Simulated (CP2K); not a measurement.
**IF5 (iodine pentafluoride): a chain of runs**

Aim: a series of 8 runs (MP2/ccGRB-D, UMP2/ccGRB-D) of F5I. The setting varied is the cutoff. 

The calculation is run with CP2K 2026.2.

8 further runs of the same task are left out: 8 set aside as unsound or not needed.

## 1. The structure to begin with

The species is IF5 (6 atoms), meant as a singlet with charge 0. SMILES: `FI(F)(F)(F)F`. Geometry: relaxed at GFN2-xTB.

Bond lengths: F1–I2 1.940 Å, I2–F3 1.939 Å, I2–F4 1.940 Å, I2–F5 1.940 Å, I2–F6 1.875 Å. Angles: F1–I2–F3 88.0°, F1–I2–F4 158.2°, F1–I2–F5 88.0°, F1–I2–F6 79.2°, F3–I2–F4 88.0°, F3–I2–F5 158.3°, F3–I2–F6 79.2°, F4–I2–F5 87.9°, F4–I2–F6 79.0°, F5–I2–F6 79.1°.

## 2. A single-point energy at MP2/ccGRB-D (core potential) (run 1)

Input file gas.inp:

```
&GLOBAL
  PROJECT_NAME gas
  RUN_TYPE ENERGY
  PRINT_LEVEL MEDIUM
&END

&FORCE_EVAL
  METHOD QUICKSTEP
  &DFT
    BASIS_SET_FILE_NAME BASIS_ccGRB_UZH
    POTENTIAL_FILE_NAME POTENTIAL_UZH
    &QS
      METHOD GPW
      EPS_DEFAULT 1.0E-10
    &END
    &MGRID
      CUTOFF 350
      REL_CUTOFF 50
      NGRIDS 4
    &END
    # cluster boundary conditions
    &POISSON
      PERIODIC NONE
      POISSON_SOLVER MULTIPOLE
    &END
    # self-consistent field
    &SCF
      SCF_GUESS ATOMIC
      EPS_SCF 1.0E-06
      MAX_SCF 50
      &OT
        MINIMIZER CG
        PRECONDITIONER FULL_ALL
      &END
      &OUTER_SCF
        EPS_SCF 1.0E-06
        MAX_SCF 8
      &END
    &END
    &XC
      &XC_FUNCTIONAL NONE
      &END
      # exact exchange
      &HF
        FRACTION 1
        &SCREENING
          EPS_SCHWARZ 1.0E-09
        &END
        &MEMORY
          MAX_MEMORY 1750
        &END
      &END
      # correlation from orbitals
      &WF_CORRELATION
        &MP2
          METHOD DIRECT_CANONICAL
        &END
        MEMORY 1500
      &END
    &END
    # extra output
    &PRINT
      &MOMENTS
        PERIODIC F
        REFERENCE COM
        MAX_MOMENT 1
      &END
      &MO_CUBES
        NLUMO 1
        NHOMO -1
        WRITE_CUBE F
      &END
      &HIRSHFELD OFF
      &END
    &END
  &END
  # atoms, cell and kinds
  &SUBSYS
    # box in angstrom
    &CELL
      ABC 10.2 9.2 9.4
      PERIODIC NONE
    &END
    &COORD
      F      4.075095     5.578095     3.476650
      I      5.090045     4.255235     4.467680
      F      3.495125     3.916975     5.517920
      F      6.125245     3.498005     5.923350
      F      6.704875     5.157015     3.882590
      F      5.141095     5.701995     5.659020
    &END
    &KIND F
      BASIS_SET ccGRB-D-q7
      POTENTIAL GTH-PBE0-q7
    &END
    &KIND I
      BASIS_SET ccGRB-D-q7
      POTENTIAL GTH-PBE0-q7
    &END
  &END
&END
```

Command:

```console
$ OMP_NUM_THREADS=2 cp2k.psmp gas.inp > gas.out
```

What it wrote:

```text
CP2K| version string:                                       CP2K version 2026.2
[...]
 GLOBAL| Method name                                                        CP2K
[...]
 GLOBAL| Run type                                                         ENERGY
[...]
 DFT| Spin restricted Kohn-Sham (RKS) calculation                            RKS
 DFT| Multiplicity                                                             1
[...]
 DFT| Charge                                                                   0
[...]
 QS| Method:                                                                 GPW
[...]
 QS| Density cutoff [a.u.]:                                                175.0
[...]
 QS| Relative density cutoff [a.u.]:                                        25.0
[...]
                             - Atoms:                                          6
[...]
                             - Spherical basis functions:                     78
[...]
 Number of electrons:                                                         42
[...]
     1 OT CG       0.15E+00    1.0     0.23201801      -126.4206449569 -1.26E+02
[...]
    11 OT CG       0.27E+00    0.3     0.00000059      -130.4031145676 -5.18E-10
  *** SCF run converged in    11 steps ***
[...]
  Overlap energy of the core charge distribution:               0.00000007457110
  Self energy of the core charge distribution:               -352.81784173162021
  Core Hamiltonian energy:                                     96.24870897607605
  Hartree energy:                                             149.95786843465007
  Exchange-correlation energy:                                  0.00000000000000
  Hartree-Fock Exchange energy:                               -23.79185032123782
  Total energy:                                              -130.40311456756081
[...]
                     Mulliken Population Analysis
 #  Atom  Element  Kind  Atomic population                           Net charge
       1     F        1          7.571740                             -0.571740
       2     I        2          4.237212                              2.762788
       3     F        1          7.572164                             -0.572164
       4     F        1          7.571923                             -0.571923
       5     F        1          7.572314                             -0.572314
       6     F        1          7.474646                             -0.474646
 # Total charge                             42.000000                 -0.000000
[...]
 HOMO - LUMO gap [eV] :   14.778470
[...]
 ENERGY| Total FORCE_EVAL ( QS ) energy [hartree]           -131.428200438053807
[...]
```

Run time: 37 s. Hardware: 2 threads of AMD EPYC 7R13 (Zen 3), shared host; peak memory 0.77 GiB.

## 3. The doublet cation: a single-point energy at UMP2/ccGRB-D (core potential) (run 2)

Input file run.inp:

```
&GLOBAL
  PROJECT run
  RUN_TYPE ENERGY
  PRINT_LEVEL MEDIUM
&END GLOBAL

&FORCE_EVAL
  METHOD QS
  &DFT
    BASIS_SET_FILE_NAME BASIS_ccGRB_UZH
    POTENTIAL_FILE_NAME POTENTIAL_UZH
    CHARGE 1
    MULTIPLICITY 2
    UKS T
    &QS
      METHOD GPW
      EPS_DEFAULT 1.0E-10
    &END QS
    &MGRID
      CUTOFF 350
      REL_CUTOFF 50
      NGRIDS 4
    &END MGRID
    &POISSON
      PERIODIC NONE
      POISSON_SOLVER MULTIPOLE
    &END POISSON
    &SCF
      SCF_GUESS ATOMIC
      EPS_SCF 1.0E-06
      MAX_SCF 40
      &OT
        MINIMIZER DIIS
        PRECONDITIONER FULL_ALL
      &END OT
      &OUTER_SCF
        EPS_SCF 1.0E-06
        MAX_SCF 5
      &END OUTER_SCF
    &END SCF
    &XC
      &XC_FUNCTIONAL NONE
      &END XC_FUNCTIONAL
      &HF
        FRACTION 1
        &SCREENING
          EPS_SCHWARZ 1.0E-09
        &END SCREENING
        &MEMORY
          MAX_MEMORY 1750
        &END MEMORY
      &END HF
      &WF_CORRELATION
        &MP2
          METHOD DIRECT_CANONICAL
        &END MP2
        MEMORY 1500
      &END WF_CORRELATION
    &END XC
    &PRINT
      &MOMENTS
        PERIODIC F
        REFERENCE COM
        MAX_MOMENT 1
      &END MOMENTS
      &MO_CUBES
        NLUMO 5
        NHOMO -1
        WRITE_CUBE F
      &END MO_CUBES
      &HIRSHFELD OFF
      &END HIRSHFELD
    &END PRINT
  &END DFT
  &SUBSYS
    &CELL
      ABC 10.2 9.2 9.4
      PERIODIC NONE
    &END CELL
    &COORD
      F      4.075095     5.578095     3.476650
      I      5.090045     4.255235     4.467680
      F      3.495125     3.916975     5.517920
      F      6.125245     3.498005     5.923350
      F      6.704875     5.157015     3.882590
      F      5.141095     5.701995     5.659020
    &END COORD
    &KIND F
      BASIS_SET ccGRB-D-q7
      POTENTIAL GTH-PBE0-q7
    &END KIND
    &KIND I
      BASIS_SET ccGRB-D-q7
      POTENTIAL GTH-PBE0-q7
    &END KIND
  &END SUBSYS
&END FORCE_EVAL
```

Command:

```console
$ OMP_NUM_THREADS=2 cp2k.psmp run.inp > run.out
```

What it wrote:

```text
CP2K| version string:                                       CP2K version 2026.2
[...]
 GLOBAL| Method name                                                        CP2K
[...]
 GLOBAL| Run type                                                         ENERGY
[...]
 DFT| Spin unrestricted (spin-polarized) Kohn-Sham calculation               UKS
 DFT| Multiplicity                                                             2
[...]
 DFT| Charge                                                                   1
[...]
 QS| Method:                                                                 GPW
[...]
 QS| Density cutoff [a.u.]:                                                175.0
[...]
 QS| Relative density cutoff [a.u.]:                                        25.0
[...]
                             - Atoms:                                          6
[...]
                             - Spherical basis functions:                     78
[...]
 Number of electrons:                                                         21
[...]
     1 OT DIIS     0.15E+00    1.1     0.11901153      -125.7528825020 -1.26E+02
[...]
    11 OT DIIS     0.15E+00    0.6     0.00000090      -129.9171120659 -5.89E-08
  *** SCF run converged in    11 steps ***
[...]
  Overlap energy of the core charge distribution:               0.00000007457110
  Self energy of the core charge distribution:               -352.81784173162021
  Core Hamiltonian energy:                                     95.72536986032520
  Hartree energy:                                             150.60709758240989
  Exchange-correlation energy:                                  0.00000000000000
  Hartree-Fock Exchange energy:                               -23.43173785157303
  Total energy:                                              -129.91711206588701
[...]
                     Mulliken Population Analysis
 #  Atom  Element  Kind  Atomic population (alpha,beta) Net charge  Spin moment
       1     F        1         3.740927     3.766966    -0.507894    -0.026039
       2     I        2         1.987123     2.288044     2.724833    -0.300921
       3     F        1         3.904136     3.254328    -0.158464     0.649808
       4     F        1         3.741459     3.766575    -0.508034    -0.025116
       5     F        1         3.904559     3.252284    -0.156843     0.652275
       6     F        1         3.721796     3.671802    -0.393598     0.049994
 # Total charge and spin       21.000000    20.000000     1.000000     1.000000
[...]
 HOMO - LUMO gap [eV] :   10.921335
[...]
 ENERGY| Total FORCE_EVAL ( QS ) energy [hartree]           -130.872027151601088
[...]
```

Run time: 86 s. Hardware: 2 threads of AMD EPYC 7R13 (Zen 3), shared host; peak memory 0.8 GiB.

Runs 3 to 4 aren't shown in full; the table further down has their settings and results.

(Continued in part 2 of 2.)
